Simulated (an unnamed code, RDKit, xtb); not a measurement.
# Isomers of C3H3F3OS, a sample narrowed down

Which of a sample of isomers of C3H3F3OS is the most stable in the gas at 298.15 K, and what are its properties? The sample is small against all isomers, and the most stable one of this formula need not be in it.

The funnel: GFN2-xTB relaxations, single points with a density functional, relaxations at B3LYP/def2-SVP, harmonic vibrations (at GFN2-xTB), and a last energy at a higher level. All values are calculated.

## (1) Possible bonding patterns

Isomers were taken from a list of plausible structures; this is a sample, not all of them. That gives 7 candidates.

```
label               SMILES     spin
 c134      COC(=S)C(F)(F)F  singlet
 c335      CC(=S)OC(F)(F)F  singlet
 c364  C=C([SH]=O)C(F)(F)F  singlet
 c628        O=CCSC(F)(F)F  singlet
 c792        FC(F)(F)OCC=S  singlet
 c906  O=[S@](CF)/C(F)=C/F  singlet
 c919  C[S@](=O)C(F)=C(F)F  singlet
```

Candidates are built by distance geometry, with a force field where one applies, in up to four conformers (letters a to d).

## (2) Cheap relaxation of all starts

All 16 starts are relaxed the same way. One of them, c906c (taken from a list of plausible isomers, embedded by distance geometry and MMFF94), in full:

File start.xyz:

```xyz
11
c906c
C     -1.838724    -0.807964    -1.683884
C     -1.071553    -0.697250     0.883497
C     -1.539469    -0.479137     2.115208
F     -2.793500    -1.717516    -1.184784
F     -0.200523    -1.692125     0.603900
F     -1.202758    -1.345323     3.133743
O     -2.734813     1.162083    -0.024297
S     -1.467106     0.440797    -0.443487
H     -2.344128    -0.328998    -2.528792
H     -0.986730    -1.334237    -1.992381
H     -2.201292     0.286728     2.421417
```

On the command line:

```console
xtb start.xyz --gfn 2 --opt
```

What it wrote:

```text
* xtb version 6.7.1
   ID    Z sym.   atoms
    1    6 C      1-3
    2    9 F      4-6
    3    8 O      7
    4   16 S      8
    5    1 H      9-11

           -------------------------------------------------
          |                Calculation Setup                |
           -------------------------------------------------

          program call               : xtb start.xyz --gfn 2 --opt
          coordinate file            : start.xyz
          omp threads                :                     4

           -------------------------------------------------
          |                 G F N 2 - x T B                 |
           -------------------------------------------------

      * Hamiltonian:
        H0-scaling (s, p, d)           1.850000    2.230000    2.230000
        zeta-weighting                 0.500000
      * Dispersion:
        s8                             2.700000
        a1                             0.520000
        a2                             5.000000
        s9                             5.000000
      * Repulsion:
        kExp                           1.500000    1.000000
        rExp                           1.000000
      * Coulomb:
        alpha                          2.000000
        third order                    shell-resolved
        anisotropic                    true
        a3                             3.000000
        a5                             4.000000
        cn-shift                       1.200000
        cn-exp                         4.000000
        max-rad                        5.000000

          ...................................................
          :                      SETUP                      :
          :.................................................:
          :  # basis functions                  41          :
          :  # atomic orbitals                  40          :
          :  # shells                           20          :
          :  # electrons                        48          :
          :  max. iterations                   250          :
          :  Hamiltonian                  GFN2-xTB          :
          :  restarted?                      false          :
          :  GBSA solvation                  false          :
          :  PC potential                    false          :
          :  electronic temp.          300.0000000     K    :
          :  accuracy                    1.0000000          :
          :  -> integral cutoff          0.2500000E+02      :
          :  -> integral neglect         0.1000000E-07      :
          :  -> SCF convergence          0.1000000E-05 Eh   :
          :  -> wf. convergence          0.1000000E-03 e    :
          :  Broyden damping             0.4000000          :
          :  net charge                          0          :
          :  unpaired electrons                  0          :
          ...................................................

[... 36 lines left out ...]
         :: total energy             -29.368318688170 Eh    ::
[... 33 lines left out ...]
          :   grad. convergence          0.1000000E-02 Eh/α :
[... 43 lines left out ...]
 * total energy  :   -29.3773059 Eh     change       -0.8987242E-02 Eh
[... 33 lines left out ...]
 * total energy  :   -29.3817290 Eh     change       -0.6415540E-03 Eh
[... 33 lines left out ...]
 * total energy  :   -29.3824656 Eh     change       -0.2511287E-03 Eh
[... 33 lines left out ...]
 * total energy  :   -29.3829252 Eh     change       -0.2245537E-03 Eh
[... 33 lines left out ...]
 * total energy  :   -29.3832010 Eh     change       -0.1058440E-03 Eh
[... 37 lines left out ...]
 * total energy  :   -29.3832779 Eh     change       -0.2072422E-04 Eh
[... 36 lines left out ...]
 * total energy  :   -29.3832893 Eh     change       -0.7428093E-05 Eh
[... 35 lines left out ...]
 * total energy  :   -29.3832910 Eh     change       -0.8366228E-06 Eh
[... 7 lines left out ...]
 total energy gain   :        -0.0149723 Eh       -9.3952 kcal/mol
[... 51 lines left out ...]
          |                Final Singlepoint                |
[... 19 lines left out ...]
          :  -> wf. convergence          0.1000000E-03 e    :
[... 39 lines left out ...]
         :: total energy             -29.383290966396 Eh    ::
[... 41 lines left out ...]
 Mol. C6AA /au·bohr⁶  :       1953.988704
 Mol. C8AA /au·bohr⁸  :      53606.227058
 Mol. α(0) /au        :         66.381536

Wiberg/Mayer (AO) data.
largest (>0.10) Wiberg bond orders for each atom

 ---------------------------------------------------------------------------
     #   Z sym  total        # sym  WBO       # sym  WBO       # sym  WBO
 ---------------------------------------------------------------------------
     1   6      3.893 --     4      0.974    10      0.966     9      0.961
                             8      0.878
     2   6      3.876 --     3      1.794     5      0.988     8      0.909
     3   6      3.891 --     2      1.794     6      1.007    11      0.946
     4   9      1.056 --     1      0.974
[... 6 lines of this table left out ...]
    11   1      0.988 --     3      0.946
 ---------------------------------------------------------------------------

Topologies differ in total number of bonds
Writing topology from bond orders to xtbtopo.mol

molecular dipole:
                 x           y           z       tot (Debye)
 q only:        0.623       0.245      -1.095
   full:        0.466       0.084      -1.093       3.028
molecular quadrupole (traceless):
                xx          xy          yy          xz          yz          zz
 q only:       -5.156       2.027      -2.274       1.603       3.559       7.430
  q+dip:       -4.245       2.234      -3.851       2.017       5.410       8.096
   full:       -4.622       2.746      -3.341       2.599       5.352       7.963

           -------------------------------------------------
          |                Geometry Summary                 |
           -------------------------------------------------

      molecular mass/u    :      144.1154318
   center of mass at/Å    :       -1.5046816      -0.4935012       0.3457431
  moments of inertia/u·Å² :        0.2192550E+03   0.4222697E+03   0.4441516E+03
rotational constants/cm⁻¹ :        0.7688596E-01   0.3992149E-01   0.3795468E-01

 * 8 selected distances

     #   Z          #   Z                                           value/Å
     2   6          3   6                                         1.3214507
     1   6          4   9                                         1.3539611
     2   6          5   9                                         1.3390613
     3   6          6   9                                         1.3298428
     7   8          8  16                                         1.4503509 (max)
     1   6          9   1                                         1.0914737
     1   6         10   1                                         1.0914744
     3   6         11   1                                         1.0807918 (min)

 * 4 distinct bonds (by element types)

   Z      Z             #   av. dist./Å        max./Å        min./Å
   1 H    6 C           3     1.0879133     1.0914744     1.0807918
   6 C    6 C           1     1.3214507     1.3214507     1.3214507
   6 C    9 F           3     1.3409551     1.3539611     1.3298428
   8 O   16 S           1     1.4503509     1.4503509     1.4503509

optimized geometry written to: xtbopt.xyz

           -------------------------------------------------
          | TOTAL ENERGY              -29.383290966396 Eh   |
          | GRADIENT NORM               0.000340385583 Eh/α |
          | HOMO-LUMO GAP               4.042581317060 eV   |
           -------------------------------------------------

------------------------------------------------------------------------
------------------------------------------------------------------------
 total:
```

Hardware: 4 threads of Arm Neoverse V1, shared host.

## (3) Distinct minima at GFN2-xTB

16 of the 16 relaxations converged; 1 ended on a minimum already found. 15 distinct structures remain:

```
label  start         SMILES after     spin  energy (kcal/mol)
c335b  drawn      CC(=S)OC(F)(F)F  singlet                0.0
c335a  drawn      CC(=S)OC(F)(F)F  singlet                1.8
c134b  drawn      COC(=S)C(F)(F)F  singlet               13.9
c792c  drawn        FC(F)(F)OCC=S  singlet               14.0
c792a  drawn        FC(F)(F)OCC=S  singlet               14.6
c134a  drawn      COC(=S)C(F)(F)F  singlet               18.9
c628a  drawn        O=CCSC(F)(F)F  singlet               25.0
c628d  drawn        O=CCSC(F)(F)F  singlet               26.0
c628b  drawn        O=CCSC(F)(F)F  singlet               26.8
c628c  drawn        O=CCSC(F)(F)F  singlet               26.8
c364a  drawn  C=C([SH]=O)C(F)(F)F  singlet               41.4
c919a  drawn  C[S@](=O)C(F)=C(F)F  singlet               48.5
c906c  drawn  O=[S@](CF)/C(F)=C/F  singlet               51.8
c906b  drawn  O=[S@](CF)/C(F)=C/F  singlet               52.0
c906a  drawn  O=[S@](CF)/C(F)=C/F  singlet               52.2
```

## (4) Screening with a density functional

A choice of the minima (the low ones first, few conformers of a pattern, up to a cap) and the lowest that fell apart get a single point at r2SCAN-D4/def2-SVP on the tight-binding geometry, and one at HF/STO-3G for comparison. The lowest singlets are also tried as triplets at the same geometry (label ending in t). Within 30 kcal/mol but not screened, among others: c628b, c628c. The first, c335b:

File input.yaml:

```yaml
crystal:
  periodic: [false, false, false]
  atoms:
    - {symbol: C, position_ang: [-1.372349, -1.212762, -0.216454]}
    - {symbol: C, position_ang: [-0.379779, -0.275007, 0.363777]}
    - {symbol: C, position_ang: [1.965674, 0.102897, 0.323809]}
    - {symbol: F, position_ang: [3.037767, -0.450037, -0.233696]}
    - {symbol: F, position_ang: [1.928662, 1.374441, -0.076362]}
    - {symbol: F, position_ang: [2.169402, 0.110567, 1.641136]}
    - {symbol: O, position_ang: [0.898034, -0.609886, -0.052923]}
    - {symbol: S, position_ang: [-0.714581, 0.962796, 1.336402]}
    - {symbol: H, position_ang: [-1.340476, -1.155032, -1.303807]}
    - {symbol: H, position_ang: [-1.122683, -2.235793, 0.061635]}
    - {symbol: H, position_ang: [-2.365363, -0.960375, 0.138763]}
basis:
  gaussian:
    orbitals: def2-SVP
scf:
  lower_state_search: off
hamiltonian:
  xc: r2scan
  dispersion: d4
```

On the command line:

```console
dft run input.yaml --threads 4 --pin off --max-ram 7830MiB --events-out events.jsonl --progress --plain --runs-dir runs
```

What it wrote:

```text
Warning: RAYON_NUM_THREADS=4 ignored (pool sized by the plan → 4); use --threads N
Functional definition: r2SCAN
  name "r2SCAN"
  parameter k0 = 0.174
  parameter k1 = 0.065
  parameter a1 = 4.9479
  exchange = r2scan_x(k0 = k0, k1 = k1, a1 = a1)
  correlation = r2scan_c
these checks for a lower state are left out or cut short: stability, starts, cluster_reference, orbital_swaps, neighbouring_geometries, increment
1440 factors; their error is unknown
mean field evaluation 1: about -24165.3198 eV, gradient 6.1e1 eV
mean field evaluation 2: about -24154.3309 eV, gradient 9.3e1 eV
mean field evaluation 4: about -24172.4142 eV, gradient 6.8e0 eV
mean field evaluation 8: about -24172.5255 eV, gradient 2.0e-1 eV
mean field evaluation 16: about -24172.4346 eV, gradient 2.6e-4 eV
mean field -24172.43461353 eV, -888.3205873827 hartree, gradient 4.8e-6 eV, S^2 0.000000; 0 other end points of the search recorded, 0 dependent functions left out
reference -24172.43462045 eV, -888.3205876368 hartree; 36, 36 occupied and 95, 95 virtual orbitals, 1440 factors
Total energy: -24172.50462653 eV, -888.3231603130 hartree
Checks for a lower state left out: stability, starts, cluster_reference, orbital_swaps, neighbouring_geometries, increment
```

Wall time 1.8 s (4 threads of Arm Neoverse V1, shared host); peak memory 0.18 GiB.

Relative energies in kcal/mol, each column from its lowest structure that stays in one piece:

```csv
label,SMILES,spin,GFN2-xTB,HF/STO-3G,r2SCAN-D4/def2-SVP
c335b,CC(=S)OC(F)(F)F,singlet,0.0,0.0,0.0
c335a,CC(=S)OC(F)(F)F,singlet,1.8,4.6,2.9
c134b,COC(=S)C(F)(F)F,singlet,13.9,12.6,9.6
c628a,O=CCSC(F)(F)F,singlet,25.0,3.9,13.0
c628d,O=CCSC(F)(F)F,singlet,26.0,4.3,13.7
c792c,FC(F)(F)OCC=S,singlet,14.0,17.8,13.9
c792a,FC(F)(F)OCC=S,singlet,14.6,17.7,14.5
c134a,COC(=S)C(F)(F)F,singlet,18.9,19.1,17.8
c335bt,CC(=S)OC(F)(F)F,triplet,–,–,62.1
c134bt,COC(=S)C(F)(F)F,triplet,–,–,75.8
```

Measured from c335b, GFN2-xTB misplaces c628d by 12 kcal/mol against r2SCAN-D4/def2-SVP, so minima dropped on its energies alone could hide the lowest isomer.

## (5) Refinement at B3LYP/def2-SVP

4 candidates are relaxed at B3LYP/def2-SVP (chosen among the lowest in one piece, one conformer a pattern). The first, c335b:

Changes to input.yaml since step 4:

```diff
@@ -17,6 +17,7 @@
     orbitals: def2-SVP
+hamiltonian:
+  xc: {name: B3LYP}
 scf:
-  lower_state_search: off
-hamiltonian:
-  xc: r2scan
-  dispersion: d4
+  lower_state_search: "off"
+relax:
+  f_tol: 0.006
```

On the command line:

```console
dft run input.yaml --threads 4 --pin off --max-ram 7830MiB --events-out events.jsonl --progress --plain --runs-dir runs
```

What it wrote:

```text
Warning: RAYON_NUM_THREADS=4 ignored (pool sized by the plan → 4); use --threads N
The last accepted step is kept in runs//last_step.txt (removed where the run ends without a failure and the disk answers)
Functional definition: B3LYP
  name "B3LYP"
  parameter a0 = 0.2
  parameter ax = 0.72
  parameter ac = 0.81
  exchange = (1 - a0 - ax)*slater_x + ax*b88_x + a0*exact_x
  correlation = (1 - ac)*vwn_rpa_c + ac*lyp_c
these checks for a lower state are left out or cut short: stability, starts, cluster_reference, orbital_swaps, neighbouring_geometries, increment
1405 factors; integrals over basis functions are off by at most 3.1e-4 eV
mean field evaluation 1: about -24172.5601 eV, gradient 6.2e1 eV
mean field evaluation 2: about -24166.5055 eV, gradient 8.4e1 eV
mean field evaluation 4: about -24179.3940 eV, gradient 5.4e0 eV
mean field evaluation 8: about -24179.5171 eV, gradient 3.7e-1 eV
mean field evaluation 16: about -24179.5174 eV, gradient 3.0e-5 eV
mean field -24179.51740849 eV, -888.5808752965 hartree, gradient 6.9e-6 eV, S^2 0.000000; 0 other end points of the search recorded, 0 dependent functions left out
the calculation of the forces begins
reference -24179.51761900 eV, -888.5808830326 hartree; 36, 36 occupied and 95, 95 virtual orbitals, 1405 factors
relax step   1: F+E_penalty+E_count = -24179.51740849 eV  Δ(F+E_penalty+E_count) = +0.000e0 eV  max|allowed force component| = 1.667e0 eV/Å  Δτ_max = 0.0000 Å  (16 SCF iters, accepted)
these checks for a lower state are left out or cut short: stability, starts, cluster_reference, orbital_swaps, neighbouring_geometries, increment
1405 factors; integrals over basis functions are off by at most 3.3e-4 eV
mean field -24179.58894268 eV, -888.5835041293 hartree, gradient 2.2e-6 eV, S^2 0.000000; 0 other end points of the search recorded, 0 dependent functions left out
the calculation of the forces begins
reference -24179.58915408 eV, -888.5835118983 hartree; 36, 36 occupied and 95, 95 virtual orbitals, 1405 factors
relax step   2: F+E_penalty+E_count = -24179.58894268 eV  Δ(F+E_penalty+E_count) = -7.153e-2 eV  max|allowed force component| = 9.106e-1 eV/Å  Δτ_max = 0.0709 Å  (21 SCF iters, accepted)
these checks for a lower state are left out or cut short: stability, starts, cluster_reference, orbital_swaps, neighbouring_geometries, increment
1405 factors; integrals over basis functions are off by at most 3.5e-4 eV
mean field evaluation 32: about -24179.6043 eV, gradient 2.4e-6 eV
mean field -24179.60432847 eV, -888.5840695469 hartree, gradient 2.4e-6 eV, S^2 0.000000; 0 other end points of the search recorded, 0 dependent functions left out
the calculation of the forces begins
reference -24179.60453984 eV, -888.5840773144 hartree; 36, 36 occupied and 95, 95 virtual orbitals, 1405 factors
relax step   3: F+E_penalty+E_count = -24179.60432847 eV  Δ(F+E_penalty+E_count) = -1.539e-2 eV  max|allowed force component| = 2.149e-1 eV/Å  Δτ_max = 0.0335 Å  (21 SCF iters, accepted)
[... 5 lines left out ...]
relax step   4: F+E_penalty+E_count = -24179.60288174 eV  Δ(F+E_penalty+E_count) = +1.447e-3 eV  max|allowed force component| = 3.111e-1 eV/Å  Δτ_max = 0.0160 Å  (21 SCF iters, rejected (line search))
[... 5 lines left out ...]
relax step   5: F+E_penalty+E_count = -24179.60576562 eV  Δ(F+E_penalty+E_count) = -1.437e-3 eV  max|allowed force component| = 1.905e-2 eV/Å  Δτ_max = 0.0080 Å  (22 SCF iters, accepted)
[... 5 lines left out ...]
relax step   6: F+E_penalty+E_count = -24179.60542911 eV  Δ(F+E_penalty+E_count) = +3.365e-4 eV  max|allowed force component| = 7.470e-2 eV/Å  Δτ_max = 0.0057 Å  (15 SCF iters, rejected (line search))
[... 5 lines left out ...]
relax step   7: F+E_penalty+E_count = -24179.60581250 eV  Δ(F+E_penalty+E_count) = -4.688e-5 eV  max|allowed force component| = 8.049e-3 eV/Å  Δτ_max = 0.0028 Å  (15 SCF iters, accepted)
these checks for a lower state are left out or cut short: stability, starts, cluster_reference, orbital_swaps, neighbouring_geometries, increment
1405 factors; integrals over basis functions are off by at most 3.4e-4 eV
mean field evaluation 64: about -24179.6058 eV, gradient 1.5e-6 eV
mean field -24179.60583038 eV, -888.5841247410 hartree, gradient 1.5e-6 eV, S^2 0.000000; 0 other end points of the search recorded, 0 dependent functions left out
the calculation of the forces begins
reference -24179.60604180 eV, -888.5841325107 hartree; 36, 36 occupied and 95, 95 virtual orbitals, 1405 factors
relax step   8: F+E_penalty+E_count = -24179.60583038 eV  Δ(F+E_penalty+E_count) = -1.788e-5 eV  max|allowed force component| = 3.719e-3 eV/Å  Δτ_max = 0.0033 Å  (15 SCF iters, accepted)
Total energy: -24179.60604180 eV, -888.5841325107 hartree
Atom 0 at    -1.365213    -1.214303    -0.216838 Å, force     0.001377     0.000052     0.000078 eV/Å
Atom 1 at    -0.407810    -0.234920     0.393991 Å, force    -0.000960    -0.001068    -0.003022 eV/Å
Atom 2 at     1.998208     0.115837     0.325917 Å, force    -0.003692    -0.003719    -0.002873 eV/Å
Atom 3 at     3.003367    -0.505864    -0.279457 Å, force     0.001106     0.000793     0.000162 eV/Å
Atom 4 at     1.971278     1.378405    -0.084525 Å, force     0.002231     0.000564     0.001246 eV/Å
Atom 5 at     2.209427     0.087411     1.636508 Å, force     0.001392     0.001050     0.000481 eV/Å
Atom 6 at     0.857832    -0.569274    -0.030552 Å, force    -0.002135     0.003530     0.001938 eV/Å
Atom 7 at    -0.792487     0.999312     1.376763 Å, force     0.000161    -0.000981     0.000763 eV/Å
Atom 8 at    -1.295094    -1.164312    -1.316609 Å, force     0.000812    -0.000613     0.000354 eV/Å
Atom 9 at    -1.084701    -2.240329     0.074813 Å, force    -0.000550    -0.000186     0.000916 eV/Å
Atom 10 at    -2.390500    -1.000153     0.102270 Å, force     0.000257     0.000577    -0.000044 eV/Å
Dipole moment:    -0.249579    -0.334188    -0.219304 e Å
Checks for a lower state left out: stability, starts, cluster_reference, orbital_swaps, neighbouring_geometries, increment
```

Run time: 16 s. Hardware: 4 threads of Arm Neoverse V1, shared host; peak memory 0.3 GiB.

Energy change by step (eV): 0.0000, -0.0715, -0.0869, -0.0855, -0.0884, -0.0880, -0.0884, -0.0884.

After the run. Bond lengths: C1–C2 1.500 Å, C3–F4 1.328 Å, C3–F5 1.328 Å, C3–F6 1.328 Å, C2–O7 1.376 Å, C3–O7 1.377 Å, C2–S8 1.624 Å, C1–H9 1.103 Å, C1–H10 1.103 Å, C1–H11 1.095 Å. Some angles: C1–C2–O7 107.6°, C1–C2–S8 126.3°, O7–C2–S8 126.1°, F4–C3–F5 108.6°, F4–C3–F6 108.6°, F4–C3–O7 106.0°, F5–C3–F6 109.2°, F5–C3–O7 112.1°, F6–C3–O7 112.1°, C2–O7–C3 124.1°.

[end of part 1 of 2]
